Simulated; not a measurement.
# MgCdTe3: a trial structure relaxed, part 2 of 2

The task: take a trial cell of MgCdTe3 to zero force and stress.

DFT PBE, scalar-relativistic, plane waves, PAW.

## (4) Final relaxation

The end of the coarse run is made exact in the group found at a tolerance of 0.06 Å and reduced to its primitive cell.

input.yaml reads:

```yaml
crystal:
  lattice:
    - [5.62613718, 0.0, 0.0]
    - [0.0, 5.62613718, 0.0]
    - [0.0, 0.0, 5.62613718]
  atoms:
    - { symbol: Mg, position: [0.0, 0.0, 0.0] }
    - { symbol: Cd, position: [0.5, 0.5, 0.5] }
    - { symbol: Te, position: [0.5, 0.0, 0.5] }
    - { symbol: Te, position: [0.5, 0.5, 0.0] }
    - { symbol: Te, position: [0.0, 0.5, 0.5] }
basis:
  ecutwfc: 420
kpoints:
  mp_grid: { grid: [8, 8, 8] }
hamiltonian:
  xc: pbe
scf:
  occupations: { method: gaussian, width: 0.1 }
output:
  forces: true
  stress: true
  eigenvalues: true
relax:
  adjacent_minimum: "off"
  f_tol: 0.01
  max_steps: 80
  cell: { stress_tol: 0.05 }
```

Launch:

```
> dft run input.yaml --threads 1 --pin off --max-ram 2560MiB --backend cpu --events-out ev --progress --plain --runs-dir out
```

The log of the run:

```text
Warning: RAYON_NUM_THREADS=1 ignored (pool sized by the plan → 1); use --threads N
Engine: dft, x86_64-unknown-linux-gnu
Pseudopotentials: kind: paw
Pseudopotential: Mg, paw, valence charge 10, recommended cutoff 420 eV (normal), Mg.paw
Pseudopotential: Cd, paw, valence charge 20, recommended cutoff 420 eV (normal), Cd.paw
Pseudopotential: Te, paw, valence charge 16, recommended cutoff 420 eV (normal), Te.paw
Functional definition: PBE
  parameter kappa = 0.804
  parameter beta = 0.06672455060314922
  exchange = pbe_x(kappa = kappa, mu = beta*pi^2/3)
  correlation = pbe_c(beta = beta)
Crystal: 5 atoms, lattice volume = 178.086 Å³
Basis set: ecut = 420 eV, 3431 PW (Γ), exchange–correlation on 80×80×80 points (8 copies of the dense FFT grid, shifted against one another)
Bands: 47, of which v1, the nominal top of the filled ones, is band 39 counted from 1 (38 counted from 0)
Symmetry: 48 space group operations
Space group: Pm-3m (ITA 221), of the structure as read, at distance tolerance 5.6e-5 Å
k-points: 35 of 512
Non-local potential: Mg, projectors of the file, l = 0: 3, l = 1: 2, l = 2: 1
Non-local potential: Cd, projectors of the file, l = 0: 3, l = 1: 2, l = 2: 2, l = 3: 1
Non-local potential: Te, projectors of the file, l = 0: 2, l = 1: 2, l = 2: 2, l = 3: 2
PAW form: soft (Blöchl's): semilocal exchange-correlation on the pseudo side does not see the compensation charge
PAW one-centre angular grid: Mg, 110 points (default); XC on 64 Gauss nodes
PAW one-centre angular grid: Cd, 590 points (default); XC on 64 Gauss nodes
PAW one-centre angular grid: Te, 590 points (default); XC on 64 Gauss nodes
Initial density: superposition of atomic densities (neutral atoms: chi_scale 0, normalization atom), corrected by the library's trained network
Initial wavefunctions: pseudopotential atomic-orbital guess
Functional: x = pbe(κ = 0.804, μ = 0.2195149727645171), c = pbe(β = 0.06672455060314922)
SCF iter   1: F=—  HF=-31116.267885 eV  |F-HF|=—  |Δ(HF+E_count)|=         —  Δρ=2.75e-3  dr2=6.45e-2  ethr=1.77e-3  ⟨swp⟩=7.6  Hψ=6668  notcnv=0  defer=22
preconditioner: auto → LDOS  [metal: Δε(μ)=0.011 eV  Ē_g=9.075 eV  σ=0.100 eV  W_gap=0.06  n_scr=32 (ndim 8)  ℏωp=15.7 eV  f_vac=0.022  D(μ)=5.78/eV (n_scr^D=32)  β→1.0]
SCF iter   2: F=—  HF=-31116.257617 eV  |F-HF|=—  |Δ(HF+E_count)|=   1.03e-2  Δρ=9.28e-4  dr2=6.46e-3  ethr=8.27e-5  ⟨swp⟩=2.0  Hψ=2923  notcnv=0  defer=48
SCF iter   3: F=—  HF=-31116.256553 eV  |F-HF|=—  |Δ(HF+E_count)|=   1.06e-3  Δρ=2.52e-4  dr2=1.57e-4  ethr=8.29e-6  ⟨swp⟩=2.1  Hψ=2357  notcnv=0  defer=48
SCF iter   4: F=—  HF=-31116.256533 eV  |F-HF|=—  |Δ(HF+E_count)|=   1.92e-5  Δρ=7.10e-5  dr2=7.72e-6  ethr=2.01e-7  ⟨swp⟩=2.0  Hψ=2877  notcnv=0  defer=48
SCF iter   5: F=—  HF=-31116.256490 eV  |F-HF|=—  |Δ(HF+E_count)|=   4.37e-5  Δρ=3.87e-5  dr2=1.77e-6  ethr=9.89e-9  ⟨swp⟩=2.0  Hψ=2946  notcnv=0  defer=48
SCF iter   6: F=—  HF=-31116.256489 eV  |F-HF|=—  |Δ(HF+E_count)|=   4.86e-7  Δρ=1.20e-5  dr2=1.93e-7  ethr=2.27e-9  ⟨swp⟩=2.0  Hψ=2834  notcnv=0  defer=48
SCF iter   7: F=-31116.256489 eV  HF=-31116.256489 eV  |F-HF|=1.43e-8  |Δ(HF+E_count)|=   1.97e-8  Δρ=3.18e-6  dr2=1.98e-8  ethr=1.28e-10  ⟨swp⟩=11.5  Hψ=7583  notcnv=0
SCF 1 converged in 7 iterations: F = -31116.256489 eV  dr2 = 1.98e-8
relax step   1: F+E_penalty+E_count = -31116.25648924 eV  Δ(F+E_penalty+E_count) = +0.000e0 eV  max|allowed force component| = 1.743e-28 eV/Å  Δτ_max = 0.0000 Å  P = -0.418 GPa  Ω = 178.086 Å³  (7 SCF iters, dr2 threshold 1.00e-7 eV, accepted)
Crystal: 5 atoms, lattice volume = 176.188 Å³
Basis set: ecut = 420 eV, 3407 PW (Γ), exchange–correlation on 80×80×80 points (8 copies of the dense FFT grid, shifted against one another)
Initial density: handed on by an earlier stage of this run
Initial wavefunctions: those handed on with the density
iter 1 solved again at ethr=2.43e-7 eV; its pass at ethr=3.10e-3 eV (dr2=1.90e-4 eV) is discarded
SCF iter   1: F=—  HF=-31116.259873 eV  |F-HF|=—  |Δ(HF+E_count)|=         —  Δρ=2.10e-4  dr2=1.95e-4  ethr=2.43e-7  ⟨swp⟩=2.9  Hψ=8648  notcnv=0
preconditioner: auto → LDOS  [metal: Δε(μ)=0.023 eV  Ē_g=9.063 eV  σ=0.100 eV  W_gap=0.13  n_scr=32 (ndim 8)  ℏωp=15.8 eV  f_vac=0.019  D(μ)=5.06/eV (n_scr^D=32)  β→1.0]
SCF iter   2: F=—  HF=-31116.259791 eV  |F-HF|=—  |Δ(HF+E_count)|=   8.16e-5  Δρ=1.15e-4  dr2=1.45e-5  ethr=2.43e-7  ⟨swp⟩=2.5  Hψ=2847  notcnv=0
SCF iter   3: F=—  HF=-31116.259788 eV  |F-HF|=—  |Δ(HF+E_count)|=   3.27e-6  Δρ=5.41e-5  dr2=3.43e-6  ethr=1.86e-8  ⟨swp⟩=2.0  Hψ=3008  notcnv=0
SCF iter   4: F=-31116.259787 eV  HF=-31116.259787 eV  |F-HF|=1.90e-8  |Δ(HF+E_count)|=   1.10e-6  Δρ=8.14e-6  dr2=7.49e-8  ethr=5.61e-10  ⟨swp⟩=6.0  Hψ=8335  notcnv=0
SCF 2 converged in 4 iterations: F = -31116.259787 eV  dr2 = 7.49e-8
relax step   2: F+E_penalty+E_count = -31116.25978694 eV  Δ(F+E_penalty+E_count) = -3.298e-3 eV  max|allowed force component| = 1.449e-29 eV/Å  Δτ_max = 0.0000 Å  P = -0.088 GPa  Ω = 176.188 Å³  energy of the carried Pulay correction = +2.783e-4 eV  (4 SCF iters, dr2 threshold 4.37e-7 eV, accepted)
Crystal: 5 atoms, lattice volume = 175.689 Å³
iter 1 solved again at ethr=1.99e-8 eV; its pass at ethr=3.10e-3 eV (dr2=1.56e-5 eV) is discarded
SCF iter   1: F=—  HF=-31116.260037 eV  |F-HF|=—  |Δ(HF+E_count)|=         —  Δρ=6.16e-5  dr2=1.52e-5  ethr=1.99e-8  ⟨swp⟩=3.0  Hψ=8109  notcnv=0
preconditioner: auto → LDOS  [metal: Δε(μ)=0.028 eV  Ē_g=9.078 eV  σ=0.100 eV  W_gap=0.16  n_scr=32 (ndim 8)  ℏωp=15.8 eV  f_vac=0.017  D(μ)=5.06/eV (n_scr^D=32)  β→1.0]
SCF iter   2: F=—  HF=-31116.259994 eV  |F-HF|=—  |Δ(HF+E_count)|=   4.33e-5  Δρ=3.68e-5  dr2=1.51e-6  ethr=1.94e-8  ⟨swp⟩=2.2  Hψ=2944  notcnv=0
SCF iter   3: F=—  HF=-31116.259994 eV  |F-HF|=—  |Δ(HF+E_count)|=   3.85e-7  Δρ=1.52e-5  dr2=2.70e-7  ethr=1.93e-9  ⟨swp⟩=2.0  Hψ=2992  notcnv=0
SCF iter   4: F=-31116.259994 eV  HF=-31116.259994 eV  |F-HF|=2.79e-9  |Δ(HF+E_count)|=   7.58e-8  Δρ=2.07e-6  dr2=5.08e-9  ethr=2.48e-11  ⟨swp⟩=4.7  Hψ=7743  notcnv=0
SCF 3 converged in 4 iterations: F = -31116.259994 eV  dr2 = 5.08e-9
relax step   3: F+E_penalty+E_count = -31116.25999373 eV  Δ(F+E_penalty+E_count) = -2.068e-4 eV  max|allowed force component| = 2.662e-29 eV/Å  Δτ_max = 0.0000 Å  P = +0.003 GPa  Ω = 175.689 Å³  energy of the carried Pulay correction = +3.518e-4 eV  (4 SCF iters, dr2 threshold 1.93e-8 eV, accepted)
Initial wavefunctions: pseudopotential atomic-orbital guess (no wavefunctions were taken with the density)
iter 1 solved again at ethr=3.99e-7 eV; its pass at ethr=3.10e-3 eV (dr2=3.11e-4 eV) is discarded
SCF iter   1: F=—  HF=-31116.259656 eV  |F-HF|=—  |Δ(HF+E_count)|=         —  Δρ=1.80e-5  dr2=9.70e-8  ethr=3.99e-7  ⟨swp⟩=3.9  Hψ=11282  notcnv=0
eigensolver tolerance schedule: the retry pair's looser diagonalisation over-reported the residual by 3206.00 of it (diagonalisation noise at 0.70 of the residual, at the tolerance the schedule requests for it); recorded, not acted on — ethr = c·dr2/N_el stays at c = 1.0e-1
preconditioner: auto → LDOS  [metal: Δε(μ)=0.028 eV  Ē_g=9.079 eV  σ=0.100 eV  W_gap=0.16  n_scr=32 (ndim 8)  ℏωp=15.8 eV  f_vac=0.018  D(μ)=5.07/eV (n_scr^D=32)  β→1.0]
SCF iter   2: F=—  HF=-31116.259625 eV  |F-HF|=—  |Δ(HF+E_count)|=   3.11e-5  Δρ=8.23e-6  dr2=6.94e-8  ethr=1.24e-10  ⟨swp⟩=3.1  Hψ=3851  notcnv=0
SCF iter   3: F=—  HF=-31116.259625 eV  |F-HF|=—  |Δ(HF+E_count)|=   3.42e-8  Δρ=2.51e-6  dr2=7.12e-9  ethr=8.90e-11  ⟨swp⟩=2.0  Hψ=3008  notcnv=0
SCF iter   4: F=—  HF=-31116.259625 eV  |F-HF|=—  |Δ(HF+E_count)|=   1.78e-9  Δρ=3.28e-7  dr2=3.02e-10  ethr=9.13e-12  ⟨swp⟩=2.0  Hψ=2796  notcnv=0
SCF iter   5: F=-31116.259625 eV  HF=-31116.259625 eV  |F-HF|=2.91e-11  |Δ(HF+E_count)|=  2.18e-11  Δρ=1.15e-7  dr2=4.86e-11  ethr=1.00e-12  ⟨swp⟩=7.3  Hψ=6781  notcnv=0
SCF 4 converged in 5 iterations: F = -31116.259625 eV  dr2 = 4.86e-11
relax step   4: F+E_penalty+E_count = -31116.25962455 eV  Δ(F+E_penalty+E_count) = +3.692e-4 eV  max|allowed force component| = 2.304e-29 eV/Å  Δτ_max = 0.0000 Å  P = +0.003 GPa  Ω = 175.689 Å³  stress off target by 3.12e-3 GPa  SCF on the basis re-selected at this cell (its energy is not comparable with the rows above)  (5 SCF iters)
basis re-selected at this cell: Δ(F+E_penalty+E_count) = +3.692e-4 eV, ΔP = +0.001 GPa vs the last step (what re-selecting the basis moved, of the pressure what is left beyond the Pulay correction that the steps carried, after the strain that the cell walked since its last selection, with what the two solves' SCF thresholds leave and, on support functions, any second-order correction that the steps lacked; it is no measure of the basis error at this ecutwfc). This SCF's stress stands 3.12e-3 GPa from its target on what of the cell is left free (relax.cell.stress_tol is 5.00e-2 GPa) and its largest allowed force component is 2.30e-29 eV/Å (relax.f_tol is 1.00e-2 eV/Å): within both
SCF converged after 5 iterations
Free energy (F): -31116.259625 eV
Harris-Foulkes:  -31116.259625 eV  (|F-HF|=2.91e-11)
Internal energy: -31116.234296 eV  (E = F + TS)
E sigma→0 (E₀):  -31116.246960 eV
Entropy (-TS):   -0.025329 eV (-5.066 meV/atom)
Fermi energy:    6.477150 eV
--- Per-component energies (eV) ---
  E_band       = -1776.608287
  E_kinetic    = 1117.327764
  E_local      = -10885.077380  (includes V_loc(G=0)·N_el)
  E_nonlocal   = -802.201023
  E_hartree    = 5534.929038
  E_xc         = -574.961317
  E_vxc        = -566.631005  (∫ρ·V_xc dr)
  E_paw        = -18363.180199  (= ΣΔE_a)
  E_vpaw       = -1709.883722  (= ΣTr[D̂ρ^β])
  E_aug_tail   = -0.000558  (compensation charges beyond the density's cutoff)
  E_ewald      = -7143.070621
  E_smearing   = -0.025329  (= −TS)
  E_closure    = 0.000000  (closes the sum)
  Σ components = -31116.259625   (vs F -31116.259625, Δ=0.00e0)
--- Forces (eV/Å), atoms counted from 1 ---
  atom   1  Mg    -0.00000000    -0.00000000     0.00000000
  atom   2  Cd    -0.00000000     0.00000000    -0.00000000
  atom   3  Te    -0.00000000     0.00000000     0.00000000
  atom   4  Te    -0.00000000    -0.00000000    -0.00000000
  atom   5  Te     0.00000000     0.00000000    -0.00000000
  max |Σ_I F_I| component: 3.20e-29 eV/Å
--- Stress (GPa, compression-positive) ---
        0.003121       0.000000      -0.000000
        0.000000       0.003121       0.000000
       -0.000000       0.000000       0.003121
  P = ⅓ Tr σ = 0.0031 GPa (0.031 kbar)
--- Band table (eV; the first three rows and the last of 35) ---
  k-point 0: bands = ["-96.2436", "-71.1552", "-57.3031", "-57.3031", "-57.3031", "-37.9110", "-37.9110", "-37.9110", "-29.9402", "-29.9369", "-29.9369", "-29.9030", "-29.9030", "-29.9030", "-29.8960", "-29.8960", "-29.8960", "-29.8275", "-29.8275", "-29.8273", "-29.8273", "-29.8273", "-29.8243", "-5.1111", "-4.1489", "-4.1489", "-2.1559", "-2.1559", "-2.1559", "-1.2832", "-1.2832", "2.7523", "2.7523", "2.7523", "5.1720", "5.8817", "5.8817", "5.8817", "6.2047", "6.2047", "6.2047", "6.9092", "10.8968", "10.8968", "11.5190", "11.5190", "11.5190"]
  k-point 1: bands = ["-96.2436", "-71.1552", "-57.3031", "-57.3031", "-57.3031", "-37.9110", "-37.9110", "-37.9110", "-29.9400", "-29.9369", "-29.9369", "-29.9030", "-29.9028", "-29.9028", "-29.8963", "-29.8963", "-29.8960", "-29.8275", "-29.8274", "-29.8273", "-29.8273", "-29.8273", "-29.8244", "-5.0674", "-4.1471", "-4.1368", "-2.1599", "-2.1599", "-2.1559", "-1.4536", "-1.2817", "2.8004", "2.8004", "2.8222", "5.3707", "5.6428", "5.7981", "5.8169", "5.8169", "6.1602", "6.1602", "7.6232", "10.6974", "11.1523", "11.1523", "11.1586", "11.5836"]
  k-point 2: bands = ["-96.2436", "-71.1552", "-57.3031", "-57.3031", "-57.3031", "-37.9110", "-37.9110", "-37.9110", "-29.9396", "-29.9369", "-29.9368", "-29.9030", "-29.9020", "-29.9020", "-29.8970", "-29.8970", "-29.8960", "-29.8275", "-29.8273", "-29.8273", "-29.8273", "-29.8271", "-29.8247", "-4.9548", "-4.1429", "-4.0983", "-2.1694", "-2.1694", "-2.1558", "-1.8517", "-1.2782", "2.9282", "2.9282", "3.0032", "4.8193", "5.5793", "5.5793", "5.6143", "6.1101", "6.1403", "6.1403", "8.6534", "10.0761", "10.8254", "10.8254", "11.7764", "11.8579"]
  k-point 34: bands = ["-96.2436", "-71.1552", "-57.3031", "-57.3031", "-57.3031", "-37.9110", "-37.9110", "-37.9110", "-29.9368", "-29.9368", "-29.9368", "-29.9000", "-29.9000", "-29.9000", "-29.8990", "-29.8990", "-29.8990", "-29.8283", "-29.8268", "-29.8268", "-29.8263", "-29.8263", "-29.8263", "-3.9108", "-3.9108", "-3.9108", "-2.5879", "-2.5879", "-2.2140", "-2.2140", "-2.2140", "0.0941", "3.6423", "3.6423", "3.6423", "5.4859", "7.1961", "7.1961", "7.1961", "7.2762", "7.2762", "10.6334", "10.6334", "10.6334", "11.7273", "11.7273", "11.7273"]
--- Relaxed structure (3 steps of the walk, 3 accepted, 1 SCFs on fresh bases) ---
  F+E_penalty+E_count = -31116.25962455 eV   max|allowed force component| = 2.304e-29 eV/Å   (the final SCF, on the basis selected at the relaxed cell)
  cell:  # Å, volume = 175.6893 Å³
    - [5.600779124448968, 4.140749380432557e-33, 0.0]
    - [4.140749380432557e-33, 5.600779124448968, -3.209883240645393e-35]
    - [0.0, -3.209883240645393e-35, 5.600779124448968]
  atoms:
    - { symbol: Mg, position: [-6.329323485910335e-37, 3.3318093713065057e-37, 5.79445107950429e-38] }
    - { symbol: Cd, position: [0.5, 0.5, 0.5] }
    - { symbol: Te, position: [0.5, -8.468813115450695e-38, 0.5] }
    - { symbol: Te, position: [0.5, 0.5, 5.794451083655433e-38] }
    - { symbol: Te, position: [-4.546415461494846e-37, 0.5, 0.5] }
```

It took 2.3 min on 1 thread of Intel Xeon at 2.50GHz (Skylake/Cascade Lake), shared host; peak memory 0.57 GiB.

Step by step:

```csv
step,E - E(step 1) (eV/cell),largest force component (eV/Å),pressure (GPa),volume (Å³)
1,0.0000,0.0000,-0.42,178.09
2,-0.0033,0.0000,-0.09,176.19
3,-0.0035,0.0000,0.00,175.69
4,-0.0031,0.0000,0.00,175.69
```

Step 1 is the start. Step 4 repeats the geometry before it on a plane-wave basis chosen anew for that cell, so its energy need not be comparable with the rows above.

|  | before | after | change |
| --- | --- | --- | --- |
| a (Å) | 5.626 | 5.601 | -0.5 % |
| b (Å) | 5.626 | 5.601 | -0.5 % |
| c (Å) | 5.626 | 5.601 | -0.5 % |
| volume (Å³/atom) | 35.62 | 35.14 | -1.3 % |
| shortest distance (Å) | 2.813 | 2.800 | -0.5 % |
| space group (0.01 Å) | Pm-3m | Pm-3m | same |

The run keeps the 48 symmetry operations of the start, so it could not have lowered the symmetry.

## (5) Summary of results

This closing draws on all 2 parts. Changes of volume or cell count from the first structure of part 1.

```
                              quantity                                                                      value
symmetry at the end (tolerance 0.05 Å)                                                space group Pm-3m (No. 221)
                     conventional cell  a = 5.601 Å, b = 5.601 Å, c = 5.601 Å, α = 90.00°, β = 90.00°, γ = 90.00°
                                volume                                                              35.14 Å³/atom
              energy over the elements                                                              +0.38 eV/atom
                       gap on the mesh                                                               none (metal)
```

The space group Pm-3m (No. 221) is kept, and the volume per atom grows by 28.1 % from the first guess. With a positive formation energy it can't be a ground state. No finished test with a distortion of lower symmetry is shown, so the end may be a saddle point. Spin-orbit coupling is left out for Te.
